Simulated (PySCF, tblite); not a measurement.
# C3H8Br2OSi: geometry, infrared bands and NMR shifts

What infrared bands and NMR shifts should C3H8Br2OSi (`CCOC[SiH](Br)Br`) show?

The runs use tblite 0.8.0 and PySCF 2.14.0, with density-fitted response routines of our own; the level of theory stands in each step. All values are computed, except where a source is named. Atoms are numbered from 0 throughout.

## (1) The starting structure

15 atoms, charge 0, multiplicity 1; geometry from: force field or distance geometry start.

Bonds of the start (Å): C0–C1 1.53, C1–O2 1.42, O2–C3 1.45, C3–Si4 1.89, Si4–Br5 2.21, Si4–Br6 2.23, C0–H7 1.09, C0–H8 1.10, C0–H9 1.08, C1–H10 1.09, C1–H11 1.10, C3–H12 1.09, C3–H13 1.09, Si4–H14 1.49.

## (2) Relaxing the molecule with GFN2-xTB

What the job is given:

```
{"job": {"kind": "relax", "xc": "GFN2-xTB", "basis": "xTB"}, "charge": 0, "multiplicity": 1}
C      2.583200    -0.081500     0.566000
C      1.356100    -0.082100    -0.350600
O      0.203800     0.071200     0.468800
C     -1.009100     0.094100    -0.331900
Si    -2.628200     0.224900     0.628900
Br    -2.929300    -1.583600     1.867100
Br    -4.291000     0.347100    -0.850300
H      2.516300    -0.881400     1.308000
H      2.635500     0.857100     1.128600
H      3.490800    -0.201600    -0.006600
H      1.425500     0.733600    -1.063400
H      1.303200    -1.040400    -0.880700
H     -1.044900    -0.831400    -0.910200
H     -0.943300     0.932600    -1.019800
H     -2.673100     1.449500     1.481800
```

Started as:

```
$ OMP_NUM_THREADS=1 python probes_run.py task.json out
```

The driver reads the jobs from task.json and runs them one after another.

Output:

```text
step      E/eV     max force
  0    -667.78082    1.272
  1    -667.84555    0.589
  2    -667.86229    0.340
  3    -667.87216    0.340
  4    -667.89239    0.418
  5    -667.90090    0.295
  6    -667.90551    0.145
  7    -667.90892    0.166
  8    -667.91212    0.194
  9    -667.91438    0.171
 10    -667.91588    0.123
 11    -667.91704    0.118
 12    -667.91858    0.201
 13    -667.92083    0.238
 14    -667.92341    0.186
 15    -667.92550    0.094
 16    -667.92696    0.082
 17    -667.92817    0.135
 18    -667.92943    0.150
 19    -667.93084    0.121
 20    -667.93240    0.107
 21    -667.93441    0.137
 22    -667.93734    0.175
 23    -667.94152    0.244
 24    -667.94649    0.243
 25    -667.95069    0.144
 26    -667.95285    0.104
 27    -667.95409    0.095
 28    -667.95542    0.092
 29    -667.95650    0.084
 30    -667.95733    0.064
 31    -667.95791    0.064
 32    -667.95839    0.075
 33    -667.95888    0.079
 34    -667.95931    0.064
 35    -667.95959    0.037
 36    -667.95974    0.034
 37    -667.95985    0.029
 38    -667.95995    0.026
 39    -667.96002    0.018
 40    -667.96005    0.011
 41    -667.96007    0.009
```

The steps of the relaxation: (not every step is listed)

| step | energy from step 0 (eV) | largest force (eV/Å) |
| --- | --- | --- |
| 0 | 0.0000 | 1.2721 |
| 1 | -0.0647 | 0.5892 |
| 2 | -0.0815 | 0.3401 |
| 3 | -0.0913 | 0.3404 |
| 4 | -0.1116 | 0.4176 |
| 5 | -0.1201 | 0.2949 |
| 6 | -0.1247 | 0.1447 |
| 7 | -0.1281 | 0.1663 |
| 8 | -0.1313 | 0.1945 |
| 10 | -0.1351 | 0.1230 |
| 12 | -0.1378 | 0.2005 |
| 14 | -0.1426 | 0.1863 |
| 16 | -0.1461 | 0.0821 |
| 18 | -0.1486 | 0.1496 |
| 20 | -0.1516 | 0.1072 |
| 22 | -0.1565 | 0.1745 |
| 24 | -0.1657 | 0.2433 |
| 26 | -0.1720 | 0.1041 |
| 28 | -0.1746 | 0.0921 |
| 30 | -0.1765 | 0.0639 |
| 32 | -0.1776 | 0.0753 |
| 34 | -0.1785 | 0.0641 |
| 36 | -0.1789 | 0.0343 |
| 37 | -0.1790 | 0.0291 |
| 38 | -0.1791 | 0.0256 |
| 39 | -0.1792 | 0.0181 |
| 40 | -0.1792 | 0.0112 |
| 41 | -0.1793 | 0.0093 |

Distances of close pairs at the start and the end, largest changes first:

| bond | before (Å) | after (Å) | change (Å) |
| --- | --- | --- | --- |
| Si4–H14 | 1.493 | 1.446 | -0.047 |
| O2–C3 | 1.454 | 1.407 | -0.046 |
| C1–H10 | 1.085 | 1.101 | +0.016 |
| C0–C1 | 1.532 | 1.518 | -0.014 |
| C3–H13 | 1.087 | 1.099 | +0.013 |
| Si4–Br6 | 2.229 | 2.218 | -0.010 |
| C1–O2 | 1.422 | 1.413 | -0.009 |
| C0–H8 | 1.096 | 1.087 | -0.009 |

The final coordinates are the input of the step that follows.

## (3) Infrared spectrum with GFN2-xTB

What the job is given:

```
{"job": {"kind": "ir", "xc": "GFN2-xTB", "basis": "xTB"}, "charge": 0, "multiplicity": 1}
C      2.441941    -0.062429     0.687748
C      1.338138    -0.082001    -0.353978
O      0.097295     0.076757     0.302488
C     -1.016172     0.056618    -0.557838
Si    -2.461760     0.241541     0.643494
Br    -2.637277    -1.572633     1.883359
Br    -4.345814     0.438917    -0.510993
H      2.289817    -0.868821     1.400239
H      2.428028     0.882464     1.224574
H      3.406826    -0.186218     0.204652
H      1.473472     0.733151    -1.082187
H      1.341158    -1.035363    -0.904398
H     -1.052073    -0.878658    -1.136681
H     -0.967940     0.879565    -1.285367
H     -2.340052     1.385099     1.520526
```

Output:

```text
mode    cm-1     km/mol
  1      20.7      2.11
  2      48.5      2.25
  3      74.1      5.10
  4      91.3      7.52
  5     107.2     10.09
  6     152.6      9.77
  7     174.0     14.95
  8     210.3      1.75
  9     280.6     17.32
 10     394.1     38.64
 11     432.1      9.02
 12     466.4     11.51
 13     635.2    158.74
 14     638.3    414.29
 15     798.5    101.00
 16     806.5     79.55
 17     843.1     14.43
 18     916.7     15.15
 19    1064.4     17.25
 20    1106.6     47.00
 21    1134.8     75.94
 22    1150.9      3.71
 23    1186.0     29.03
 24    1255.0      3.69
 25    1284.9      3.73
 26    1350.7     15.12
 27    1403.5     15.94
 28    1473.9      4.69
 29    1487.5     11.74
 30    1492.3      1.52
 31    1496.8      0.52
 32    2401.2    182.59
 33    2836.9     60.51
 34    2849.4     56.59
 35    2873.1     38.58
 36    2883.1     61.39
 37    3046.8     22.58
 38    3048.7     12.41
 39    3051.8     31.29
```

The strongest bands and the atoms that carry them (share of the mass-weighted mode):

| cm⁻¹ | km/mol | atoms |
| --- | --- | --- |
| 635 | 158.7 | H14 86 % |
| 638 | 414.3 | H14 91 % |
| 798 | 101.0 | C3 46 %, Si4 29 %, H13 12 % |
| 806 | 79.5 | H12 33 %, H13 29 %, C3 21 % |
| 1135 | 75.9 | C1 36 %, O2 18 %, H9 13 %, C0 11 % |
| 2401 | 182.6 | H14 97 % |
| 2837 | 60.5 | H12 56 %, H13 35 % |
| 2883 | 61.4 | H11 53 %, H10 36 % |

## (4) NMR shieldings: PBE0/pcSseg-1

Settings changed since step 3:

```diff
@@ -1,2 +1,2 @@
-{"job": {"kind": "ir", "xc": "GFN2-xTB", "basis": "xTB"}, "charge": 0, "multiplicity": 1}
+{"job": {"kind": "nmr", "xc": "PBE0", "basis": "pcSseg-1"}, "charge": 0, "multiplicity": 1}
 C      2.441941    -0.062429     0.687748
```

Level: GIAO PBE0/pcSseg-1 NMR shielding, non-relativistic, gas phase.

Output:

```text
coarse grid: 61576 points
cycle   1  E = -5630.6379539916  dE = -1.712e+00  |g| = 1.106e+00  |ddm| = 3.608e+00
cycle   2  E = -5630.5853038631  dE =  5.265e-02  |g| = 9.200e-01  |ddm| = 1.256e+00
cycle   3  E = -5630.7030143158  dE = -1.177e-01  |g| = 3.542e-01  |ddm| = 9.892e-01
cycle   4  E = -5630.7241392376  dE = -2.112e-02  |g| = 5.591e-02  |ddm| = 2.466e-01
cycle   5  E = -5630.7245486876  dE = -4.095e-04  |g| = 1.496e-02  |ddm| = 4.810e-02
cycle   6  E = -5630.7246016136  dE = -5.293e-05  |g| = 3.510e-03  |ddm| = 1.473e-02
cycle   7  E = -5630.7246036357  dE = -2.022e-06  |g| = 1.080e-03  |ddm| = 4.531e-03
final grid: 125888 points
cycle   8  E = -5630.7245323467  dE =  1.504e-07  |g| = 1.486e-03  |ddm| = 3.081e-03
cycle   9  E = -5630.7245319023  dE =  4.444e-07  |g| = 2.031e-03  |ddm| = 3.766e-03
cycle  10  E = -5630.7245328575  dE = -9.552e-07  |g| = 7.571e-05  |ddm| = 2.134e-03
cycle  11  E = -5630.7245328587  dE = -1.154e-09  |g| = 1.775e-05  |ddm| = 7.445e-05
cycle  12  E = -5630.7245328587  dE = -6.276e-11  |g| = 5.478e-06  |ddm| = 1.790e-05
converged SCF energy = -5630.7245328587

GIAO shielding tensors (ppm)
atom      isotropic    diamagn.    paramagn.     s11        s22        s33       span
  0 C      169.028     246.996     -77.968    153.024    168.134    185.925     32.901
  1 C      111.429     246.042    -134.613     75.015     92.387    166.883     91.868
  2 O      306.641     400.493     -93.852    273.605    314.729    331.589     57.984
  3 C      115.472     251.801    -136.329     85.660     94.227    166.529     80.869
  4 Si     324.622     874.604    -549.983    272.435    335.094    366.336     93.900
  5 Br    2536.975    3124.476    -587.501   2295.992   2491.134   2823.800    527.808
  6 Br    2541.439    3122.943    -581.504   2268.037   2524.451   2831.830    563.793
  7 H       30.194      29.886       0.308     25.921     29.448     35.214      9.293
  8 H       30.274      29.758       0.516     26.345     28.757     35.720      9.374
  9 H       30.732      27.714       3.019     26.582     27.557     38.057     11.475
 10 H       28.136      31.365      -3.229     23.832     27.559     33.015      9.183
 11 H       28.164      31.587      -3.423     24.073     27.653     32.768      8.695
 12 H       28.116      31.284      -3.167     24.819     28.236     31.294      6.475
 13 H       28.063      31.251      -3.188     23.688     28.647     31.853      8.165
 14 H       25.633      27.038      -1.405     21.455     23.778     31.666     10.212
```

Run time: 50 s. Hardware: 1 thread of Arm Neoverse V1, shared host; peak memory 1.1 GiB.

Shifts follow as δ = σ(reference) − σ, with reference shieldings (ppm) from runs at the same level and on the same kind of geometry: ¹H TMS 31.72, ¹³C TMS 186.9, ²⁹Si TMS 349.2, ¹⁷O H2O 336.1, ⁷⁹Br HBr 2622. The references are single molecules in the gas phase, so shifts against H2O, NH3, PH3, H3PO4 or CFCl3 are not on the usual liquid scales and can be off by tens of ppm. Atoms listed in one row are averaged.

| atoms | environment | σ (ppm) | δ (ppm) | δ scaled to CDCl3 |
| --- | --- | --- | --- | --- |
| C1 | sp3 CH2 bonded to O | 111.4 | 75.5 | 71.8 |
| C3 | sp3 CH2 bonded to O and Si | 115.5 | 71.5 | 67.8 |
| C0 | methyl carbon | 169.0 | 17.9 | 15.6 |
| H14 | hydrogen on a silicon bonded to C, 2 Br | 25.63 | 6.08 | – |
| H12, H13 | hydrogen on an sp3 CH2 bonded to O and Si | 28.09 | 3.63 | 3.53 |
| H10, H11 | hydrogen on an sp3 CH2 bonded to O | 28.15 | 3.57 | 3.47 |
| H7, H8, H9 | hydrogen on a methyl carbon | 30.40 | 1.32 | 1.35 |
| O2 | ether oxygen | 306.6 | 29.4 | – |
| Si4 | silicon bonded to C, 2 Br, H | 324.6 | 24.5 | – |
| Br5, Br6 | bromine bonded to Si | 2539 | 83 | – |

The scaled column applies a straight-line fit of computed shieldings to shifts measured in CDCl3, with any fitted terms for Cl, Br or S neighbours (root-mean-square error 0.16 ppm for H, 1.9 ppm for C).

Charges from the same density, by scheme (e):

| atoms | Mulliken | IAO | Hirshfeld | ESP fit |
| --- | --- | --- | --- | --- |
| C0 | -0.28 | -0.42 | -0.12 | -0.28 |
| C1 | 0.01 | -0.04 | 0.01 | 0.20 |
| O2 | -0.54 | -0.40 | -0.14 | -0.27 |
| C3 | -0.23 | -0.34 | -0.09 | 0.05 |
| Si4 | 0.94 | 0.84 | 0.33 | -0.07 |
| Br5, Br6 | -0.35 | -0.25 | -0.11 | -0.07 |

Mayer bond orders: C0–C1 1.07, C1–O2 0.89, O2–C3 0.89, C3–Si4 0.91, Si4–Br5 0.98, Si4–Br6 0.94.

## (5) Outcome

| quantity | value |
| --- | --- |
| strongest single infrared mode (GFN2-xTB) | 638 cm⁻¹, 414 km/mol |
| zero-point energy (GFN2-xTB) | 67.1 kcal/mol |
| ¹³C shifts against TMS (PBE0/pcSseg-1) | 75.5, 71.5, 17.9 ppm |
| ¹H shifts against TMS (PBE0/pcSseg-1, means over atoms taken as alike) | 6.08, 3.63, 3.57, 1.32 ppm |
| ¹⁷O shifts against H2O (PBE0/pcSseg-1) | 29.4 ppm |
| ²⁹Si shifts against TMS (PBE0/pcSseg-1) | 24.5 ppm |
| ⁷⁹Br shifts against HBr (PBE0/pcSseg-1, means over atoms taken as alike) | 83 ppm |

In words: Relaxing lowered the energy by 0.179 eV in 41 steps; the close pair that moved most is Si4–H14, from 1.493 to 1.446 Å. All 39 modes are real, so the xTB geometry is a minimum. GFN2-xTB is a fitted tight-binding method: band positions and strengths are rough. Its intensities can rank the bands wrongly. The most deshielded carbon is C1 (sp3 CH2 bonded to O), at 75.5 ppm: pulled downfield by the heteroatom. At PBE0/pcSseg-1: The largest span, 546 ppm, is at Br5, Br6, where the paramagnetic term is -585 ppm. Spin-orbit coupling is left out, which matters for shieldings and couplings at and beside the heavy atoms.
